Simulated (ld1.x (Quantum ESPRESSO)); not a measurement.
**Sm, ultrasoft: a sweep of the radius of the local potential**

One potential is built and tested. Then the radius of the local potential is changed, to learn what it costs or gains.

Method: ld1.x (Quantum ESPRESSO) 7.5, PBE, scalar-relativistic.

5 further runs of the same task are left out: 5 that didn't finish.

## 1. Starting point

The settings as typed:

* element: samarium (Sm, Z = 62)
* type: ultrasoft
* frozen core: [Kr]
* valence charge: 26
* reference configuration: 4d10 4f6 5s2 5p6 5d0 6s2 6p0
* partial waves: 5s (bound): rcut 1.80, rcutus 2.10 bohr; 6s (bound): rcut 1.80, rcutus 2.10 bohr; 5p (bound): rcut 2.20, rcutus 2.35 bohr; 6p (bound, empty): rcut 2.20, rcutus 2.35 bohr; 4d (bound): rcut 0.90, rcutus 1.00 bohr; 5d (bound, empty): rcut 0.90, rcutus 1.00 bohr; 4f (bound): rcut 1.00, rcutus 1.25 bohr; 4f channel at 0.5 Ry: rcut 1.00, rcutus 1.25 bohr
* local potential: all-electron potential smoothed inside 1.20 bohr (lloc = -1)
* core correction: not asked for
* augmentation charge: PSQ, inside the norm-conserving radii

The nodes and maxima of the atom's own shells, from an earlier all-electron run, set the scale for the radii.

All-electron outer shells of the reference configuration (PBE, scalar-relativistic, ld1.x):

| shell | level (eV) | outermost node (bohr) | outermost maximum (bohr) |
| --- | --- | --- | --- |
| 4s | -332.09 | 0.30 | 0.54 |
| 4p | -247.47 | 0.30 | 0.56 |
| 4d | -128.80 | 0.28 | 0.59 |
| 5s | -43.27 | 0.69 | 1.27 |
| 5p | -23.23 | 0.73 | 1.43 |
| 6s | -3.58 | 1.70 | 3.66 |
| 4f | -2.47 | – | 0.61 |
| 5d | -1.68 | 0.84 | 2.17 |
| 6p | -1.21 | 2.06 | 4.94 |

## 2. The first potential

File Sm.in:

```
 &input
   title='Sm', zed=62., rel=1, dft='PBE', iswitch=3,
   config='[Xe] 4f6 5d0 6s2 6p0',
   nld=4, rlderiv=2.55, eminld=-11.0, emaxld=5.0, deld=0.04
 /
 &inputp
   pseudotype=3, tm=.true., lloc=-1, rcloc=1.20,
   nlcc=.false.,
   which_augfun='PSQ', rmatch_augfun_nc=.true.,
   file_pseudopw='Sm.UPF', file_wfcaegen='ae.wfc', file_wfcncgen='nc.wfc', file_beta='beta', file_chi='chi', file_wfcusgen='us.wfc'
 /
8
5S  1  0   2.00   0.00  1.80  2.10  0.0
6S  2  0   2.00   0.00  1.80  2.10  0.0
5P  2  1   6.00   0.00  2.20  2.35  0.0
6P  3  1   0.00   0.00  2.20  2.35  0.0
4D  3  2  10.00   0.00  0.90  1.00  0.0
5D  4  2   0.00   0.00  0.90  1.00  0.0
4F  4  3   6.00   0.00  1.00  1.25  0.0
4F  4  3   0.00   0.50  1.00  1.25  0.0
 &test
   configts(1)='4d10 4f6 5s2 5p6 5d0 6s2 6p0'
 /
```

Launch:

```bash
$ ld1.x < Sm.in > Sm.out
```

What the program wrote to Sm.out (without the banner and most projector matrices):

```text
     Program LD1 v.7.5
     --------------------------- All-electron run ----------------------------

     Sm
     scalar relativistic calculation

     atomic number is 62.00
     dft =PBE   lsd =0 sic =0 latt =0  beta=0.20 tr2=1.0E-14
     Exchange-correlation= PBE
                           (   1   4   3   4   0   0   0)
     mesh =1259 r(mesh) =  99.27220 a.u. xmin = -7.00 dx = 0.01250
     1 Ry =  13.60569312 eV, c = 137.03599908

     n l     nl                  e(Ry)          e(Ha)          e(eV)
     1 0     1S 1( 2.00)     -3430.9348     -1715.4674    -46680.2466
     2 0     2S 1( 2.00)      -560.6449      -280.3224     -7627.9623
     2 1     2P 1( 6.00)      -500.0836      -250.0418     -6803.9843
     3 0     3S 1( 2.00)      -122.8350       -61.4175     -1671.2552
     3 1     3P 1( 6.00)      -103.9062       -51.9531     -1413.7157
     4 0     4S 1( 2.00)       -24.4078       -12.2039      -332.0844
     4 1     4P 1( 6.00)       -18.1886        -9.0943      -247.4685
     3 2     3D 1(10.00)       -78.2939       -39.1469     -1065.2424
     5 0     5S 1( 2.00)        -3.1802        -1.5901       -43.2685
     5 1     5P 1( 6.00)        -1.7074        -0.8537       -23.2302
     4 2     4D 1(10.00)        -9.4665        -4.7333      -128.7985
     4 3     4F 1( 6.00)        -0.1815        -0.0908        -2.4700
     5 2     5D 1( 0.00)        -0.1236        -0.0618        -1.6818
     6 0     6S 1( 2.00)        -0.2633        -0.1316        -3.5822
     6 1     6P 1( 0.00)        -0.0888        -0.0444        -1.2080

     final scf error:  7.6E-15 reached in  28 iterations

     Etot =  -20854.432852 Ry,  -10427.216426 Ha, -283739.013644 eV

     Ekin =   22293.799342 Ry,   11146.899671 Ha,  303322.592399 eV
     Encl =  -50769.955657 Ry,  -25384.977828 Ha, -690760.436536 eV
     Eh   =    8092.225354 Ry,    4046.112677 Ha,  110100.334843 eV
     Exc  =    -470.501892 Ry,    -235.250946 Ha,   -6401.504350 eV

     normalization and overlap integrals

     s(1S/1S) =  1.000000  <r> =   0.0227  <r2> =    0.0007  r(max) =   0.0144
     s(2S/2S) =  1.000000  <r> =   0.0970  <r2> =    0.0111  r(max) =   0.0819
     s(2P/2P) =  1.000000  <r> =   0.0855  <r2> =    0.0089  r(max) =   0.0662
     s(3S/3S) =  1.000000  <r> =   0.2549  <r2> =    0.0742  r(max) =   0.2341
     s(3P/3P) =  1.000000  <r> =   0.2533  <r2> =    0.0743  r(max) =   0.2283
     s(4S/4S) =  1.000000  <r> =   0.5791  <r2> =    0.3785  r(max) =   0.5408
     s(4P/4P) =  1.000000  <r> =   0.6132  <r2> =    0.4276  r(max) =   0.5615
     s(3D/3D) =  1.000000  <r> =   0.2310  <r2> =    0.0627  r(max) =   0.1869
     s(5S/5S) =  1.000000  <r> =   1.4099  <r2> =    2.2375  r(max) =   1.2654
     s(5P/5P) =  1.000000  <r> =   1.6611  <r2> =    3.1415  r(max) =   1.4339
     s(4D/4D) =  1.000000  <r> =   0.6707  <r2> =    0.5221  r(max) =   0.5903
     s(4F/4F) =  1.000000  <r> =   1.0194  <r2> =    1.4728  r(max) =   0.6129
     s(5D/5D) =  1.000000  <r> =   3.3473  <r2> =   14.1568  r(max) =   2.1660
     s(6S/6S) =  1.000000  <r> =   4.3206  <r2> =   21.2266  r(max) =   3.6615
     s(6P/6P) =  1.000000  <r> =   6.0658  <r2> =   42.3694  r(max) =   4.9425

     ------------------------ End of All-electron run ------------------------

     --------------------- Generating US pseudopotential ---------------------

      Generating local potential from pseudized AE potential:
      Matching radius rcloc =   1.2000

      Local pseudo, rcloc= 1.189 Estimated cut-off energy=    17.50 Ry
      Wfc-us  5S rcutus= 2.112  Estimated cut-off energy=    12.13 Ry
      Wfc-us  6S rcutus= 2.112  Estimated cut-off energy=    23.88 Ry
      Wfc-us  5P rcutus= 2.335  Estimated cut-off energy=    15.33 Ry
      Wfc-us  6P rcutus= 2.335  Estimated cut-off energy=    26.74 Ry
      Wfc-us  4D rcutus= 0.998  Estimated cut-off energy=   121.06 Ry
      Wfc-us  5D rcutus= 0.998  Estimated cut-off energy=   207.56 Ry
      Wfc-us  4F rcutus= 1.250  Estimated cut-off energy=   100.75 Ry
      Wfc-us  4F rcutus= 1.250  Estimated cut-off energy=   106.59 Ry

     Q pseudized with Bessel functions
     Expected ecutrho=     587.1528 due to l1=  2   l2=  3

     ------------------- End of pseudopotential generation -------------------

     [... the all-electron block is printed once more ...]


     Computing logarithmic derivative in   2.56417
     Computing logarithmic derivative in   2.56417
     Computing the partial wave expansion
     R is outside the sphere for l=    0 j= 0.00
     R is outside the sphere for l=    0 j= 0.00
     R is outside the sphere for l=    1 j= 0.00
     R is outside the sphere for l=    1 j= 0.00
     R is outside the sphere for l=    2 j= 0.00
     R is outside the sphere for l=    2 j= 0.00
     R is outside the sphere for l=    3 j= 0.00
     R is outside the sphere for l=    3 j= 0.00

     ---------------------- Testing the pseudopotential ----------------------

     Sm
     scalar relativistic calculation

     atomic number is 62.00   valence charge is 26.00
     dft =PBE   lsd =0 sic =0 latt =0  beta=0.20 tr2=1.0E-14
     mesh =1259 r(mesh) =  99.27220 xmin = -7.00 dx = 0.01250

     n l     nl             e AE (Ry)        e PS (Ry)    De AE-PS (Ry)
     3 2     4D   1(10.00)       -9.46651       -9.45926       -0.00726  !
     4 3     4F   1( 6.00)       -0.18154       -0.17744       -0.00411
     1 0     5S   1( 2.00)       -3.18018       -3.18020        0.00002
     2 1     5P   1( 6.00)       -1.70739       -1.70742        0.00003
     4 2     5D   1( 0.00)       -0.12361       -0.12350       -0.00011
     2 0     6S   1( 2.00)       -0.26329       -0.26350        0.00022
     3 1     6P   1( 0.00)       -0.08879       -0.08872       -0.00007

     eps = 3.0E-15  iter = 14

     Etot =  -20854.432852 Ry,  -10427.216426 Ha, -283739.013644 eV
     Etotps =  -637.266961 Ry,    -318.633480 Ha,   -8670.458708 eV

     Ekin =     232.019323 Ry,     116.009662 Ha,    3156.783710 eV
     Encl =   -1417.181300 Ry,    -708.590650 Ha,  -19281.733863 eV
     Ehrt =     538.882105 Ry,     269.441053 Ha,    7331.864552 eV
     Ecxc =     -46.797192 Ry,     -23.398596 Ha,    -636.708232 eV
     Epseu=      55.810102 Ry,      27.905051 Ha,     759.335125 eV

     ---------------------- End of pseudopotential test ----------------------
```

Run time: 3.4 s. Hardware: 1 thread, shared host. (Generation and the later configuration tests together.)

Partial waves on a coarse radial grid (AE all-electron, PS pseudo):

| r (bohr) | 4f AE | 4f PS | 6p AE | 6p PS |
| --- | --- | --- | --- | --- |
| 0.118 | 0.0947 | 0.0015 | -0.0265 | -0.0076 |
| 0.235 | 0.4275 | 0.0215 | -0.0477 | -0.0292 |
| 0.353 | 0.7508 | 0.0935 | 0.0561 | -0.0624 |
| 0.470 | 0.9385 | 0.2358 | 0.1027 | -0.1025 |
| 0.588 | 1.0025 | 0.4331 | 0.0747 | -0.1453 |
| 0.705 | 0.9865 | 0.6287 | 0.0102 | -0.1851 |
| 0.822 | 0.9299 | 0.7644 | -0.0588 | -0.2178 |
| 0.940 | 0.8560 | 0.8087 | -0.1162 | -0.2402 |
| 1.058 | 0.7783 | 0.7737 | -0.1551 | -0.2499 |
| 1.175 | 0.7038 | 0.7040 | -0.1752 | -0.2467 |
| 1.292 | 0.6344 | 0.6344 | -0.1790 | -0.2316 |
| 1.410 | 0.5704 | 0.5704 | -0.1696 | -0.2065 |
| 1.528 | 0.5126 | 0.5126 | -0.1498 | -0.1741 |
| 1.645 | 0.4611 | 0.4611 | -0.1229 | -0.1374 |
| 1.763 | 0.4148 | 0.4148 | -0.0907 | -0.0982 |
| 1.880 | 0.3739 | 0.3739 | -0.0557 | -0.0588 |
| 1.998 | 0.3372 | 0.3372 | -0.0189 | -0.0197 |
| 2.115 | 0.3048 | 0.3048 | 0.0182 | 0.0181 |
| 2.232 | 0.2761 | 0.2761 | 0.0548 | 0.0548 |
| 2.350 | 0.2503 | 0.2503 | 0.0909 | 0.0909 |
| 2.468 | 0.2275 | 0.2275 | 0.1256 | 0.1256 |
| 2.585 | 0.2073 | 0.2073 | 0.1584 | 0.1584 |
| 2.702 | 0.1893 | 0.1893 | 0.1894 | 0.1894 |
| 2.820 | 0.1730 | 0.1730 | 0.2188 | 0.2188 |
| 2.938 | 0.1586 | 0.1586 | 0.2463 | 0.2463 |
| 3.055 | 0.1457 | 0.1457 | 0.2716 | 0.2716 |

## 3. Testing the new file in other configurations

File Sm.test.in:

```
 &input
   title='Sm', zed=62., rel=1, dft='PBE', iswitch=2,
   config='[Xe] 4f6 5d0 6s2 6p0'
 /
 &test
   file_pseudo='Sm.UPF', nconf=8,
   configts(1)='4d10 4f6 5s2 5p6 5d0 6s2 6p0',
   configts(2)='4d10 4f6 5s2 5p6 5d0 6s1 6p0',
   configts(3)='4d10 4f6 5s2 5p6 5d0 6s0 6p0',
   configts(4)='4d10 4f5 5s2 5p6 5d0 6s0 6p0',
   configts(5)='4d10 4f7 5s2 5p6 5d0 6s0 6p0',
   configts(6)='4d10 4f6 5s2 5p6 5d1 6s0 6p0',
   configts(7)='4d10 4f5 5s2 5p6 5d1 6s1 6p0',
   configts(8)='4d10 4f6 5s2 5p6 5d0.5 6s1.5 6p0'
 /
```

Launch:

```bash
$ ld1.x < Sm.test.in > Sm.test.out
```

Sm.test.out, the pseudopotential blocks, each with the warnings that came before it:

```text
     ---------------------- Testing the pseudopotential ----------------------

     Sm
     scalar relativistic calculation

     atomic number is 62.00   valence charge is 26.00
     dft =PBE   lsd =0 sic =0 latt =0  beta=0.20 tr2=1.0E-14
     mesh =1259 r(mesh) =  99.27220 xmin = -7.00 dx = 0.01250

     n l     nl             e AE (Ry)        e PS (Ry)    De AE-PS (Ry)
     3 2     4D   1(10.00)       -9.46651       -9.45926       -0.00726  !
     4 3     4F   1( 6.00)       -0.18154       -0.17744       -0.00411
     1 0     5S   1( 2.00)       -3.18018       -3.18020        0.00002
     2 1     5P   1( 6.00)       -1.70739       -1.70742        0.00003
     4 2     5D   1( 0.00)       -0.12361       -0.12350       -0.00011
     2 0     6S   1( 2.00)       -0.26329       -0.26350        0.00022
     3 1     6P   1( 0.00)       -0.08879       -0.08872       -0.00007

     eps = 3.0E-15  iter = 14

     Etot =  -20854.432852 Ry,  -10427.216426 Ha, -283739.013644 eV
     Etotps =  -637.266961 Ry,    -318.633480 Ha,   -8670.458708 eV

     Ekin =     232.019323 Ry,     116.009662 Ha,    3156.783710 eV
     Encl =   -1417.181300 Ry,    -708.590650 Ha,  -19281.733863 eV
     Ehrt =     538.882105 Ry,     269.441053 Ha,    7331.864552 eV
     Ecxc =     -46.797192 Ry,     -23.398596 Ha,    -636.708232 eV
     Epseu=      55.810102 Ry,      27.905051 Ha,     759.335125 eV

     ---------------------- End of pseudopotential test ----------------------

     ---------------------- Testing the pseudopotential ----------------------

     Sm
     [...]
     n l     nl             e AE (Ry)        e PS (Ry)    De AE-PS (Ry)
     3 2     4D   1(10.00)       -9.91378       -9.89195       -0.02183  !
     4 3     4F   1( 6.00)       -0.62951       -0.61755       -0.01196  !
     1 0     5S   1( 2.00)       -3.63292       -3.63352        0.00060
     2 1     5P   1( 6.00)       -2.15899       -2.15941        0.00042
     4 2     5D   1( 0.00)       -0.52929       -0.52953        0.00025
     2 0     6S   1( 1.00)       -0.61881       -0.62032        0.00151
     3 1     6P   1( 0.00)       -0.39011       -0.39076        0.00065

     eps = 3.1E-15  iter = 13

     Etot =  -20853.995804 Ry,  -10426.997902 Ha, -283733.067302 eV
     Etotps =  -636.828966 Ry,    -318.414483 Ha,   -8664.499477 eV
     dEtot_ae =       0.437048 Ry
     dEtot_ps =       0.437995 Ry,   Delta E=      -0.000947 Ry

     [...]
     ---------------------- End of pseudopotential test ----------------------

     Warning: n=3, l=2 expected 0 nodes, found 1
     ---------------------- Testing the pseudopotential ----------------------

     Sm
     [...]
     n l     nl             e AE (Ry)        e PS (Ry)    De AE-PS (Ry)
     3 2     4D   1(10.00)      -10.43925      -10.40788       -0.03137  !
     4 3     4F   1( 6.00)       -1.15469       -1.13833       -0.01636  !
     1 0     5S   1( 2.00)       -4.16337       -4.16583        0.00247
     2 1     5P   1( 6.00)       -2.68503       -2.68695        0.00192
     4 2     5D   1( 0.00)       -1.00111       -1.00280        0.00169
     2 0     6S   1( 0.00)       -1.01278       -1.01723        0.00445
     3 1     6P   1( 0.00)       -0.72086       -0.72521        0.00435

     eps = 2.5E-15  iter = 14

     Etot =  -20853.180749 Ry,  -10426.590375 Ha, -283721.977913 eV
     Etotps =  -636.010964 Ry,    -318.005482 Ha,   -8653.370005 eV
     dEtot_ae =       1.252103 Ry
     dEtot_ps =       1.255996 Ry,   Delta E=      -0.003893 Ry

     [...]
     ---------------------- End of pseudopotential test ----------------------

     Warning: n=3, l=1 expected 1 nodes, found 2
     ---------------------- Testing the pseudopotential ----------------------

     Sm
     [...]
     n l     nl             e AE (Ry)        e PS (Ry)    De AE-PS (Ry)
     3 2     4D   1(10.00)      -11.76038      -11.77100        0.01062  !
     4 3     4F   1( 5.00)       -2.38289       -2.38609        0.00320
     1 0     5S   1( 2.00)       -5.22437       -5.22870        0.00433
     2 1     5P   1( 6.00)       -3.67476       -3.68130        0.00654  !
     4 2     5D   1( 0.00)       -1.79694       -1.80023        0.00328
     2 0     6S   1( 0.00)       -1.61280       -1.64783        0.03503  !
     3 1     6P   1( 0.00)       -1.23667       -1.44812        0.21145  !

     eps = 4.7E-15  iter = 16

     Etot =  -20851.428368 Ry,  -10425.714184 Ha, -283698.135556 eV
     Etotps =  -634.283830 Ry,    -317.141915 Ha,   -8629.871148 eV
     dEtot_ae =       3.004484 Ry
     dEtot_ps =       2.983131 Ry,   Delta E=       0.021353 Ry

     [...]
     ---------------------- End of pseudopotential test ----------------------

     ---------------------- Testing the pseudopotential ----------------------

     Sm
     [...]
     n l     nl             e AE (Ry)        e PS (Ry)    De AE-PS (Ry)
     3 2     4D   1(10.00)       -9.46347       -9.44120       -0.02228  !
     4 3     4F   1( 7.00)       -0.24392       -0.24109       -0.00283
     1 0     5S   1( 2.00)       -3.31911       -3.33388        0.01478  !
     2 1     5P   1( 6.00)       -1.88710       -1.89592        0.00882  !
     4 2     5D   1( 0.00)       -0.38260       -0.38857        0.00597  !
     2 0     6S   1( 0.00)       -0.52708       -0.53341        0.00633  !
     3 1     6P   1( 0.00)       -0.32721       -0.33400        0.00679  !

     eps = 4.6E-15  iter = 25

     Etot =  -20853.843108 Ry,  -10426.921554 Ha, -283730.989759 eV
     Etotps =  -636.660350 Ry,    -318.330175 Ha,   -8662.205343 eV
     dEtot_ae =       0.589745 Ry
     dEtot_ps =       0.606611 Ry,   Delta E=      -0.016866 Ry

     [...]
     ---------------------- End of pseudopotential test ----------------------

     ---------------------- Testing the pseudopotential ----------------------

     Sm
     [...]
     n l     nl             e AE (Ry)        e PS (Ry)    De AE-PS (Ry)
     3 2     4D   1(10.00)       -9.78760       -9.75644       -0.03116  !
     4 3     4F   1( 6.00)       -0.50218       -0.48646       -0.01572  !
     1 0     5S   1( 2.00)       -3.49816       -3.50314        0.00498
     2 1     5P   1( 6.00)       -2.03249       -2.03695        0.00446
     4 2     5D   1( 1.00)       -0.44386       -0.44594        0.00208
     2 0     6S   1( 0.00)       -0.56043       -0.56268        0.00224
     3 1     6P   1( 0.00)       -0.34764       -0.34873        0.00108

     eps = 3.1E-15  iter = 15

     Etot =  -20853.892444 Ry,  -10426.946222 Ha, -283731.661006 eV
     Etotps =  -636.724840 Ry,    -318.362420 Ha,   -8663.082777 eV
     dEtot_ae =       0.540409 Ry
     dEtot_ps =       0.542121 Ry,   Delta E=      -0.001712 Ry

     [...]
     ---------------------- End of pseudopotential test ----------------------
```

2 tests gave no usable energy difference (4d10 4f5 5s2 5p6 5d1 6s1 6p0; 4d10 4f6 5s2 5p6 5d0.5 6s1.5 6p0); the test run stopped with "negative rho".

Excitation and ionisation energies from 4d10 4f6 5s2 5p6 5d0 6s2 6p0, with the error of the potential. A star marks tests that logged a warning.

```csv
valence configuration,charge,ΔE all-electron (eV),error AE − PS (meV)
4d10 4f6 5s2 5p6 5d0 6s1 6p0,+1,5.946,-13
4d10 4f6 5s2 5p6 5d0 6s0 6p0 *,+2,17.036,-53
4d10 4f5 5s2 5p6 5d0 6s0 6p0 *,+3,40.878,+291
4d10 4f7 5s2 5p6 5d0 6s0 6p0,+1,8.024,-229
4d10 4f6 5s2 5p6 5d1 6s0 6p0,+1,7.353,-23
```

## 4. Scattering by logarithmic derivatives

Taken from the files of the generation run. The phase is arctan(r·u′/u) with u = r·R, unwrapped, with energies in Ry. A pole is an energy at which the radial function vanishes at the test radius. The pseudo phase is shifted by a multiple of π to meet the all-electron one at the reference energy. Levels narrower than the energy grid can be missing from the poles. Left out: s, p, where the overlap operator is not positive , so their phases aren't trusted. The last column is the largest difference on the grid between −1 and +1 Ry.

| channel | radius (bohr) | reference (Ry) | poles AE | poles PS | window around the reference with phases within 0.05 rad (Ry) | largest difference near zero (rad) |
| --- | --- | --- | --- | --- | --- | --- |
| d | 2.56 | -0.12 | 1.38 | 1.38 | the whole range | 0.000 |
| f | 2.56 | -0.18 | -0.09, 4.72 | -0.08, 4.72 | not even at the reference energy | 0.067 |

Phases (rad) along the scan:

| E (Ry) | f AE | f PS | d AE | d PS |
| --- | --- | --- | --- | --- |
| -11.00 | 1.457 | 1.457 | 1.451 | 1.451 |
| -10.52 | 1.454 | 1.454 | 1.448 | 1.448 |
| -10.04 | 1.452 | 1.452 | 1.445 | 1.445 |
| -9.56 | 1.449 | 1.449 | 1.441 | 1.441 |
| -9.08 | 1.446 | 1.446 | 1.439 | 1.439 |
| -8.60 | 1.443 | 1.443 | 1.435 | 1.435 |
| -8.12 | 1.440 | 1.440 | 1.431 | 1.431 |
| -7.64 | 1.436 | 1.436 | 1.426 | 1.426 |
| -7.16 | 1.432 | 1.432 | 1.421 | 1.421 |
| -6.68 | 1.428 | 1.428 | 1.416 | 1.416 |
| -6.20 | 1.423 | 1.423 | 1.409 | 1.409 |
| -5.72 | 1.417 | 1.417 | 1.402 | 1.402 |
| -5.24 | 1.411 | 1.411 | 1.394 | 1.394 |
| -4.76 | 1.404 | 1.404 | 1.384 | 1.384 |
| -4.28 | 1.397 | 1.397 | 1.372 | 1.372 |
| -3.80 | 1.388 | 1.388 | 1.358 | 1.358 |
| -3.32 | 1.377 | 1.377 | 1.341 | 1.341 |
| -2.84 | 1.364 | 1.364 | 1.318 | 1.318 |
| -2.36 | 1.348 | 1.348 | 1.287 | 1.287 |
| -1.88 | 1.328 | 1.328 | 1.240 | 1.240 |
| -1.40 | 1.299 | 1.299 | 1.163 | 1.163 |
| -0.92 | 1.249 | 1.249 | 1.004 | 1.004 |
| -0.44 | 1.072 | 1.074 | 0.527 | 0.527 |
| 0.04 | -1.733 | -1.729 | -0.736 | -0.736 |
| 0.52 | -1.906 | -1.905 | -1.307 | -1.307 |
| 1.00 | -2.045 | -2.044 | -1.492 | -1.492 |
| 1.48 | -2.299 | -2.297 | -1.588 | -1.588 |
| 1.96 | -2.943 | -2.941 | -1.654 | -1.655 |
| 2.44 | -3.897 | -3.896 | -1.714 | -1.714 |
| 2.92 | -4.332 | -4.332 | -1.780 | -1.780 |
| 3.40 | -4.513 | -4.513 | -1.869 | -1.870 |
| 3.88 | -4.610 | -4.611 | -2.020 | -2.022 |
| 4.36 | -4.674 | -4.675 | -2.360 | -2.364 |
| 4.84 | -4.723 | -4.724 | -3.231 | -3.241 |

## 5. Plane-wave convergence, by spherical Bessel functions

A separate test, outside the generator: the pseudo-atom's Hamiltonian at the reference potential is diagonalised in spherical Bessel functions j_l(qr) that vanish at 20 bohr, with q² up to the cutoff.

The overlap operator is not positive in s, p (lowest eigenvalue -0.865), so the test is not defined there. The ghost test is not conclusive.

[end of part 1 of 2]
